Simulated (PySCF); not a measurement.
# 1-bromopentane: a tour of settings

Which settings matter for 1-bromopentane (`CCCCCBr`), and how do bad ones show?

Programs: PySCF 2.14.0, with density-fitted response routines of our own. Each step states its level of theory. These are calculated values for one molecule in the gas phase, unless marked as measured. Atoms count from 0, in the outputs and in this text.

### Step 1. Starting geometry

17 atoms, charge 0, multiplicity 1; geometry from: GFN2-xTB.

Bonds of the start (Å): C0–C1 1.52, C1–C2 1.53, C2–C3 1.53, C3–C4 1.52, C4–Br5 1.96, C0–H6 1.09, C0–H7 1.09, C0–H8 1.09, C1–H9 1.09, C1–H10 1.09, C2–H11 1.09, C2–H12 1.09, C3–H13 1.09, C3–H14 1.09, C4–H15 1.09, C4–H16 1.09.

### Step 2. Nuclear shieldings: PBE0/pcSseg-1

The job: settings as JSON, then the geometry in Å.

```
{"job": {"kind": "nmr", "xc": "PBE0", "basis": "pcSseg-1"}, "charge": 0, "multiplicity": 1}
C      2.535449     0.170354    -0.194527
C      1.269203    -0.302393     0.508488
C      0.016151     0.095913    -0.266740
C     -1.258772    -0.389721     0.417892
C     -2.515695     0.051347    -0.307746
Br    -2.752916     1.992378    -0.226245
H      2.609101    -0.270609    -1.186479
H      3.417886    -0.114367     0.373573
H      2.529917     1.252838    -0.301749
H      1.226243     0.132794     1.509486
H      1.299073    -1.389086     0.620230
H     -0.013350     1.184396    -0.356349
H      0.067993    -0.320865    -1.276219
H     -1.262688    -1.483378     0.453671
H     -1.283578    -0.023000     1.446995
H     -3.411945    -0.373387     0.142698
H     -2.479068    -0.201185    -1.366888
```

Method: GIAO PBE0/pcSseg-1 NMR shielding, non-relativistic, gas phase.

On the command line:

```sh
$ OMP_NUM_THREADS=1 python probes_run.py task.json out
```

This one command runs all jobs of the session in turn.

The log of the run:

```text
coarse grid: 60424 points
cycle   1  E = -2770.4314276201  dE = -8.453e-01  |g| = 7.550e-01  |ddm| = 3.489e+00
cycle   2  E = -2770.4319706350  dE = -5.430e-04  |g| = 4.946e-01  |ddm| = 6.834e-01
cycle   3  E = -2770.4710274952  dE = -3.906e-02  |g| = 1.369e-01  |ddm| = 4.641e-01
cycle   4  E = -2770.4756769282  dE = -4.649e-03  |g| = 2.263e-02  |ddm| = 1.344e-01
cycle   5  E = -2770.4757586422  dE = -8.171e-05  |g| = 5.147e-03  |ddm| = 1.836e-02
cycle   6  E = -2770.4757643973  dE = -5.755e-06  |g| = 1.251e-03  |ddm| = 5.495e-03
final grid: 128208 points
cycle   7  E = -2770.4758675778  dE =  3.924e-07  |g| = 1.810e-03  |ddm| = 3.117e-03
cycle   8  E = -2770.4758665733  dE =  1.004e-06  |g| = 2.698e-03  |ddm| = 4.063e-03
cycle   9  E = -2770.4758684567  dE = -1.883e-06  |g| = 1.404e-04  |ddm| = 2.381e-03
cycle  10  E = -2770.4758684607  dE = -3.956e-09  |g| = 1.805e-05  |ddm| = 1.022e-04
cycle  11  E = -2770.4758684607  dE = -8.367e-11  |g| = 1.485e-06  |ddm| = 1.772e-05
converged SCF energy = -2770.4758684607

GIAO shielding tensors (ppm)
atom      isotropic    diamagn.    paramagn.     s11        s22        s33       span
  0 C      169.700     245.345     -75.645    158.166    163.177    187.758     29.592
  1 C      159.080     247.096     -88.016    147.375    157.338    172.528     25.153
  2 C      151.796     250.037     -98.241    129.407    153.272    172.708     43.300
  3 C      148.441     246.990     -98.550    137.937    142.941    164.444     26.507
  4 C      138.665     244.421    -105.756    104.472    146.828    164.694     60.222
  5 Br    2346.512    3122.578    -776.066   1832.529   2189.012   3017.994   1185.465
  6 H       30.768      29.283       1.485     26.607     28.957     36.739     10.132
  7 H       30.432      27.496       2.936     25.674     27.529     38.094     12.420
  8 H       30.681      29.224       1.457     26.338     29.436     36.269      9.930
  9 H       30.451      31.613      -1.162     25.507     30.555     35.291      9.784
 10 H       30.400      31.650      -1.250     25.264     30.398     35.538     10.274
 11 H       29.621      32.236      -2.614     23.218     30.248     35.399     12.181
 12 H       30.768      33.368      -2.600     26.116     31.379     34.810      8.694
 13 H       29.917      31.290      -1.373     24.546     29.360     35.844     11.298
 14 H       30.136      31.044      -0.908     25.517     30.772     34.120      8.603
 15 H       27.859      27.539       0.320     20.307     27.525     35.746     15.438
 16 H       28.306      28.624      -0.319     22.083     27.418     35.416     13.333
```

Run time: 33 s. Hardware: 1 thread of Intel Xeon Platinum 8488C, shared host; peak memory 0.77 GiB.

The references, computed at this level on geometries of the same kind, shield at (ppm): 1H TMS 31.72, 13C TMS 186.9, 79Br HBr 2622. Their shielding less the atom's gives the shift. The references are single molecules in the gas phase. Atoms listed in one row are averaged.

| atoms | environment | σ (ppm) | δ (ppm) | δ scaled to CDCl3 |
| --- | --- | --- | --- | --- |
| C4 | sp3 CH2 bonded to Br | 138.7 | 48.3 | 30.3 |
| C3 | sp3 CH2 | 148.4 | 38.5 | 35.6 |
| C2 | sp3 CH2 | 151.8 | 35.1 | 32.4 |
| C1 | sp3 CH2 | 159.1 | 27.8 | 25.3 |
| C0 | methyl carbon | 169.7 | 17.2 | 14.9 |
| H15, H16 | hydrogen on an sp3 CH2 bonded to Br | 28.08 | 3.63 | 3.53 |
| H13, H14 | hydrogen on an sp3 CH2 | 30.03 | 1.69 | 1.70 |
| H11, H12 | hydrogen on an sp3 CH2 | 30.19 | 1.52 | 1.54 |
| H9, H10 | hydrogen on an sp3 CH2 | 30.43 | 1.29 | 1.32 |
| H6, H7, H8 | hydrogen on a methyl carbon | 30.63 | 1.09 | 1.13 |
| Br5 | bromine bonded to C | 2347 | 276 | – |

The scaled column applies a straight-line fit of computed shieldings to shifts measured in CDCl3, with any fitted terms for Cl, Br or S neighbours (root-mean-square error 0.16 ppm for H, 1.9 ppm for C).

The run also stored atomic charges by several schemes (e):

| atoms | Mulliken | IAO | Hirshfeld | ESP fit |
| --- | --- | --- | --- | --- |
| C0 | -0.26 | -0.42 | -0.12 | -0.27 |
| C1 | -0.28 | -0.24 | -0.06 | 0.19 |
| C2 | -0.26 | -0.25 | -0.07 | -0.04 |
| C3 | -0.22 | -0.25 | -0.07 | 0.14 |
| C4 | -0.18 | -0.28 | -0.04 | -0.48 |
| Br5 | -0.19 | -0.09 | -0.06 | -0.12 |

Mayer bond orders: C0–C1 1.07, C1–C2 1.04, C2–C3 1.02, C3–C4 1.03, C4–Br5 0.99.

Orbitals, density, ELF and potential are computed afterwards from the orbital file.

Frontier orbitals at PBE0/pcSseg-1, with the share of their density that lies nearest to each atom:

| orbital | energy (eV) | lies on |
| --- | --- | --- |
| HOMO | -7.75 | Br5 83 % |
| LUMO | 0.22 | Br5 44 %; C4 29 %; H15, H16 about 8 % each |

ELF in a plane through or near 7 of the atoms.

Ten even steps from '0' (0.00) to '9' (1.00):
```
0000000000000000000000000000
0000000000000000000000000000
0000000000000000002333100000
0000000000000000025666410000
0000000120000000035777630000
0000001674001650025677641000
0000002886004884002455431000
0000002786105896002552110000
0000244325214555114453000000
0002899277768517667517510000
0004999759449569469379981000
0003999646336556327589993000
0000698116995015774159981000
0000010018997017985006720000
0000000018996006884000000000
0000000004772002551000000000
0000000000100000000000000000
0000000000000000000000000000
0000000000000000000000000000
0000000000000000000000000000
```
The map spans 12.1 Å across and 8.4 Å up, centred on the molecule. Atoms in the plane (x, y in Å): C0 (-2.5, 0.3), C1 (-1.3, -0.5), C2 (0.0, 0.2), C3 (1.2, -0.6), C4 (2.5, 0.2), H7 (-3.4, -0.2), H15 (3.4, -0.5).

log10 of the density (e/Å³) in the same plane.

Ten even steps from ' ' (-4.0) to '@' (1.4):
```
                                      ....              
                                  ..::::::::....        
                              ..::::----==----::..      
            ..::::::......::::::----==========--::      
        ..::::------::::----------==++++++++====::..    
        ::--====++==----============++****++++==--::    
      ..::--==****++====++****++==++++******++==--::    
    ..::--==++####**++++**####**++++********++==--..    
    ..--==++**##%%##****######********####**++==--..    
    ::--==**##%%@@########@@%%########@@%%**++==--..    
    ::--++**################################**++--..    
    ..--==++******##%%%%##****##@@%%########**++--..    
    ..::--==++++++**####**++**######**++++**++==::..    
      ..::----==++**####**++++**##****========--..      
        ....::--==++**++++====++**++++==--::::..        
            ..::--========----======----::....          
              ..::::----::::::::----::::..              
                  ....................                  
                                                        
                                                        
```
The map spans 12.1 Å across and 8.4 Å up, centred on the molecule. Atoms in the plane (x, y in Å): C0 (-2.5, 0.3), C1 (-1.3, -0.5), C2 (0.0, 0.2), C3 (1.2, -0.6), C4 (2.5, 0.2), H7 (-3.4, -0.2), H15 (3.4, -0.5).

On the surface of density 0.002 e/bohr³ the electrostatic potential runs from -0.75 V near Br5 to 0.93 V near H15.

### Step 3. Ultraviolet spectrum: PBE0/def2-SVPD

Settings changed since step 2:

```diff
@@ -1,2 +1,2 @@
-{"job": {"kind": "nmr", "xc": "PBE0", "basis": "pcSseg-1"}, "charge": 0, "multiplicity": 1}
+{"job": {"kind": "uv", "xc": "PBE0", "basis": "def2-SVPD", "nstates": 6, "ntriplets": 2}, "charge": 0, "multiplicity": 1}
 C      2.535449     0.170354    -0.194527
```

Level: TDDFT PBE0/def2-SVPD, vertical, gas phase, core orbitals frozen in the response.

The log of the run:

```text
coarse grid: 60424 points
cycle   1  E = -2770.3042164924  dE = -7.554e-01  |g| = 3.556e-01  |ddm| = 5.229e+00
cycle   2  E = -2770.3011949886  dE =  3.022e-03  |g| = 3.785e-01  |ddm| = 1.155e+00
cycle   3  E = -2770.3396183821  dE = -3.842e-02  |g| = 3.831e-02  |ddm| = 5.476e-01
cycle   4  E = -2770.3398906215  dE = -2.722e-04  |g| = 1.561e-02  |ddm| = 8.545e-02
cycle   5  E = -2770.3399425084  dE = -5.189e-05  |g| = 5.805e-03  |ddm| = 3.157e-02
cycle   6  E = -2770.3399515773  dE = -9.069e-06  |g| = 1.297e-03  |ddm| = 1.030e-02
final grid: 128208 points
cycle   7  E = -2770.3400527638  dE =  2.529e-07  |g| = 1.757e-03  |ddm| = 1.166e-02
cycle   8  E = -2770.3400519316  dE =  8.322e-07  |g| = 2.509e-03  |ddm| = 5.988e-03
cycle   9  E = -2770.3400535591  dE = -1.628e-06  |g| = 1.540e-04  |ddm| = 3.549e-03
cycle  10  E = -2770.3400535649  dE = -5.767e-09  |g| = 1.894e-05  |ddm| = 2.545e-04
cycle  11  E = -2770.3400535650  dE = -8.276e-11  |g| = 3.466e-06  |ddm| = 3.579e-05
converged SCF energy = -2770.3400535650

Static polarisability (au): isotropic 84.194, principal 72.462 81.765 98.356

Singlet excitations
state   eV       nm        f      main configurations
  1   6.1220    202.5   0.00141   H->L 0.97
  2   6.2123    199.6   0.00143   H-1->L 0.97
  3   7.4314    166.8   0.03789   H->L+1 0.74, H->L+2 0.19
  4   7.5295    164.7   0.06572   H-1->L+1 0.73, H-1->L+2 0.20
  5   7.8955    157.0   0.00822   H->L+2 0.70, H->L+1 0.17
  6   7.9783    155.4   0.00017   H-1->L+2 0.47, H->L+3 0.31, H-1->L+1 0.12

Triplet excitations (Tamm-Dancoff, eV): 5.4840 5.5493
```

It took 46 s on 1 thread of Intel Xeon Platinum 8488C, shared host; peak memory 0.89 GiB.

The orbitals next to the gap, with their largest atomic shares:

| orbital | eV | atoms |
| --- | --- | --- |
| HOMO−3 | -9.34 | C2 20 %, C1 20 %, C0 12 % |
| HOMO−2 | -9.28 | C2 21 %, C1 21 %, C0 13 % |
| HOMO−1 | -7.87 | Br5 82 %, C4 9 %, C3 4 % |
| HOMO | -7.80 | Br5 80 %, C4 10 % |
| LUMO | -0.09 | Br5 58 %, C4 26 % |
| LUMO+1 | 0.74 | Br5 15 %, C3 10 %, C1 10 % |
| LUMO+2 | 1.00 | Br5 26 %, C0 15 %, C4 8 % |

With each of the 6 states as a Gaussian band of 0.4 eV half-width at 1/e, the curve within the window shown has maxima at 201 nm (ε 110), 165 nm (ε 4,300) L/(mol cm). Beyond the last state computed it falls off for lack of states. The curve at chosen wavelengths:

(nm, ε (L/mol/cm)): (150, 234), (153, 645), (156, 1438), (159, 2585), (162, 3711), (165, 4256), (168, 3943), (171, 2996), (174, 1901), (177, 1025), (180, 480), (183, 205), (186, 94), (188, 69), (191, 68), (194, 85), (197, 103), (200, 113), (203, 112), (206, 100), (209, 83), (212, 63), (215, 44), (218, 29), (221, 18), (224, 10)

Leading natural transition orbitals of singlet state 4: the hole lies on Br5 85 %; the particle on Br5 28 %; H15 19 %; H16 16 %.

Leading natural transition orbitals of singlet state 1: the hole lies on Br5 84 %; the particle on Br5 51 %; C4 28 %; H15, H16 about 7 % each.

Further results of this job:

| property | computed |
| --- | --- |
| dipole moment (D) | 2.15 |
| polarisability (Å³) | 12.48 |
| HOMO–LUMO gap (eV) | 7.71 |
| −ε(HOMO) (eV) | 7.80 |

[end of part 1 of 2]
